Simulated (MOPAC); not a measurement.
# C6H6O (SMILES Oc1ccccc1): PM3

What is the vertical ionisation energy of C6H6O at PM3? 

The calculation is run with MOPAC 23.2.5.

3 further runs of the same task are left out: 3 set aside as unsound or not needed.

## (1) Starting point

C6H6O has 13 atoms, charge 0, and is taken as a singlet. SMILES: `Oc1ccccc1`. Geometry: optimised at PM3. This is one conformer, not always the lowest.

Bond lengths: O1–C2 1.369 Å, C2–C3 1.402 Å, C3–C4 1.388 Å, C4–C5 1.393 Å, C5–C6 1.390 Å, C2–C7 1.401 Å, C6–C7 1.390 Å, O1–H8 0.949 Å, C3–H9 1.096 Å, C4–H10 1.095 Å, C5–H11 1.095 Å, C6–H12 1.095 Å, C7–H13 1.096 Å. Some angles: O1–C2–C3 116.1°, O1–C2–C7 123.0°, C3–C2–C7 120.9°, C2–C3–C4 118.9°, C3–C4–C5 120.6°, C4–C5–C6 120.1°, C5–C6–C7 120.4°, C2–C7–C6 119.0°, C2–O1–H8 107.8°, C2–C3–H9 120.4°.

## (2) Vibrational wavenumbers at PM3

Input file job.mop:

```
PM3 THERMO SINGLET FORCE AUX(PRECISION=6) T=10M THREADS=1
C6H6O

O      0.053950 1    -2.139664 1     1.275064 1
C      0.017262 1    -0.965306 1     0.573291 1
C      1.240681 1    -0.518295 1     0.054231 1
C      1.270993 1     0.667349 1    -0.667240 1
C      0.105455 1     1.401288 1    -0.872016 1
C     -1.103280 1     0.950373 1    -0.353844 1
C     -1.160496 1    -0.233841 1     0.371656 1
H     -0.828382 1    -2.331305 1     1.567546 1
H      2.156292 1    -1.097653 1     0.216737 1
H      2.220266 1     1.026796 1    -1.078087 1
H      0.141309 1     2.334716 1    -1.442432 1
H     -2.018173 1     1.529429 1    -0.516809 1
H     -2.117138 1    -0.582967 1     0.776444 1
```

Started as:

```bash
$ mopac job.mop
```

job.out:

```text
MOPAC v23.2.5
PM3 CALCULATION RESULTS
[...]
           Empirical Formula: C6 H6 O  =    13 atoms
      MOLECULAR POINT GROUP   :   Cs
[...]
 DIPOLE           X         Y         Z       TOTAL
 POINT-CHG.     0.317    -0.426     0.003     0.531
 HYBRID        -0.050    -0.684     0.002     0.686
 SUM            0.267    -1.111     0.005     1.142
          GRADIENT NORM =   0.12033
[...]
          ZERO POINT ENERGY      65.449 KCAL/MOL
[...]
 FREQUENCY           205.46         C  4 -- C  5         +14.0% (118.4%)      0.0%
[...]
 FREQUENCY           299.14         O  1 -- H  8         +76.7% ( 98.8%)      0.0%
[...]
 FREQUENCY          3065.46         C  7 -- H 13         +38.1% ( 62.7%)    100.0%
[...]
 FREQUENCY          3071.24         C  3 -- H  9         +53.3% ( 74.1%)    100.0%
[...]
 FREQUENCY          3080.95         C  5 -- H 11         +40.1% ( 64.1%)    100.0%
[...]
 FREQUENCY          3888.06         O  1 -- H  8         +99.6% (100.0%)     99.9%
[...]
   TEMP. (K)   PARTITION FUNCTION   H.O.F.    ENTHALPY  HEAT CAPACITY ENTROPY
                                   KCAL/MOL   CAL/MOLE    CAL/K/MOL  CAL/K/MOL
 298.00  VIB.     0.4306D+01                  1784.6210    16.0122     8.8901
         ROT.     0.1684D+06                   888.2803     2.9808    26.8953
         INT.     0.7253D+06                  2672.9013    18.9930    35.7854
         TRA.     0.8827D+27                  1480.4672     4.9680    39.5349
         TOT.                      -21.750    4153.3685    23.9610    75.3203
 200.00  VIB.     0.1816D+01                   580.4417     8.6295     4.0880
         ROT.     0.9260D+05                   596.1613     2.9808    25.7066
[...]
           FORCE CONSTANT IN CARTESIAN COORDINATES (Millidynes/A)
    ATOM   CHEMICAL       X               Y               Z
   NUMBER   SYMBOL  FORCE CONSTANT  FORCE CONSTANT  FORCE CONSTANT
      1       O        8.465511        9.278480        0.294272
      2       C       13.041425       12.418471        2.374244
      3       C       12.433933       11.709313        2.244863
      4       C       12.104563       11.998620        2.343500
      5       C       12.088943       11.920781        2.285685
      6       C       12.058543       12.082336        2.341733
      7       C       12.301582       11.805482        2.202692
      8       H        1.873879        7.610224        0.052927
      9       H        2.092189        3.866958        0.351546
     10       H        1.649854        4.258841        0.357212
[...]
 * JOB ENDED NORMALLY *
[...]
```

Wall time 0.35 s (1 thread of Arm Neoverse N1, shared host).

## (3) The doublet cation: a single-point energy at PM3

Input file input.mop:

```
PM3 DISP CHARGE=1 1SCF DOUBLET UHF AUX(PRECISION=6) THREADS=1
C6H6O, PM3

O      0.053950 +1    -2.139664 +1     1.275064 +1
C      0.017262 +1    -0.965306 +1     0.573291 +1
C      1.240681 +1    -0.518295 +1     0.054231 +1
C      1.270993 +1     0.667349 +1    -0.667240 +1
C      0.105455 +1     1.401288 +1    -0.872016 +1
C     -1.103280 +1     0.950373 +1    -0.353844 +1
C     -1.160496 +1    -0.233841 +1     0.371656 +1
H     -0.828382 +1    -2.331305 +1     1.567546 +1
H      2.156292 +1    -1.097653 +1     0.216737 +1
H      2.220266 +1     1.026796 +1    -1.078087 +1
H      0.141309 +1     2.334716 +1    -1.442432 +1
H     -2.018173 +1     1.529429 +1    -0.516809 +1
H     -2.117138 +1    -0.582967 +1     0.776444 +1
```

Started as:

```bash
$ mopac input.mop
```

input.out (excerpt; [...] marks lines left out):

```text
MOPAC v23.2.5
PM3 CALCULATION RESULTS
[...]
           Empirical Formula: C6 H6 O  =    13 atoms
      MOLECULAR POINT GROUP   :   Cs
[...]
     SCF FIELD WAS ACHIEVED
[...]
                              SUM =        182.34093 KCAL/MOL = FINAL HEAT OF FORMATION
          TOTAL ENERGY            =      -1087.85640 EV
          ELECTRONIC ENERGY       =      -4338.36485 EV
          CORE-CORE REPULSION     =       3250.50845 EV
          COSMO AREA              =        128.76 SQUARE ANGSTROMS
          COSMO VOLUME            =        118.51 CUBIC ANGSTROMS
          IONIZATION POTENTIAL    =         15.664675 EV
          ALPHA SOMO LUMO (EV)    =        -15.665 -6.030
          BETA  SOMO LUMO (EV)    =        -15.669 -8.543
          NO. OF ALPHA ELECTRONS  =         18
          NO. OF BETA  ELECTRONS  =         17
          MOLECULAR WEIGHT        =         94.1128         POINT GROUP:  Cs
[...]
                             CARTESIAN COORDINATES
   1    O        0.053950000    -2.139664000     1.275064000
[...]
              NET ATOMIC CHARGES AND DIPOLE CONTRIBUTIONS
  ATOM NO.   TYPE          CHARGE      No. of ELECS.   s-Pop       p-Pop
    1          O          -0.073188        6.0732     1.79118     4.28201
    2          C           0.249998        3.7500     1.18329     2.56671
    3          C          -0.042018        4.0420     1.19084     2.85118
    4          C          -0.065642        4.0656     1.19149     2.87416
    5          C           0.068670        3.9313     1.19421     2.73712
    6          C          -0.019790        4.0198     1.18998     2.82981
    7          C          -0.132945        4.1329     1.19520     2.93774
    8          H           0.247411        0.7526     0.75259
    9          H           0.163592        0.8364     0.83641
   10          H           0.154010        0.8460     0.84599
   11          H           0.144901        0.8551     0.85510
   12          H           0.150637        0.8494     0.84936
[...]
 DIPOLE           X         Y         Z       TOTAL
 POINT-CHG.    -0.596     0.338    -0.087     0.691
 HYBRID        -0.664    -0.136     0.216     0.711
 SUM           -1.260     0.202     0.129     1.282
[...]
                    (S**2)  =    0.866258
[...]
 * JOB ENDED NORMALLY *
[...]
```

Wall time 0.04 s (1 thread of Arm Neoverse N1, shared host).

## (4) What came out

At PM3:

| quantity | value |
| --- | --- |
| run 2, PM3: heat of formation | -21.8 kcal/mol |
| run 2, PM3: lowest harmonic wavenumber | 205 cm⁻¹ |
| run 2, PM3: highest harmonic wavenumber | 3888 cm⁻¹ |
| run 2, PM3: zero-point energy | 273.8 kJ/mol |
| doublet cation: total energy | -39.97799 Eh |
| doublet cation: HOMO energy (over α and β) | -15.66 eV |
| doublet cation: LUMO energy (over α and β) | -8.54 eV |
| doublet cation: heat of formation | 182.3 kcal/mol |
| doublet cation: ⟨S²⟩ | 0.866 |
| vertical ionisation energy (to the doublet cation) | 8.850 eV |

What this shows: Removing an electron at fixed nuclei costs 8.85 eV (204 kcal/mol). All 33 modes (run 2, PM3) are real, so the shape is a minimum at this level. ⟨S²⟩ (doublet cation) is 0.87 where a pure doublet has 0.75: the reference is spin-contaminated.
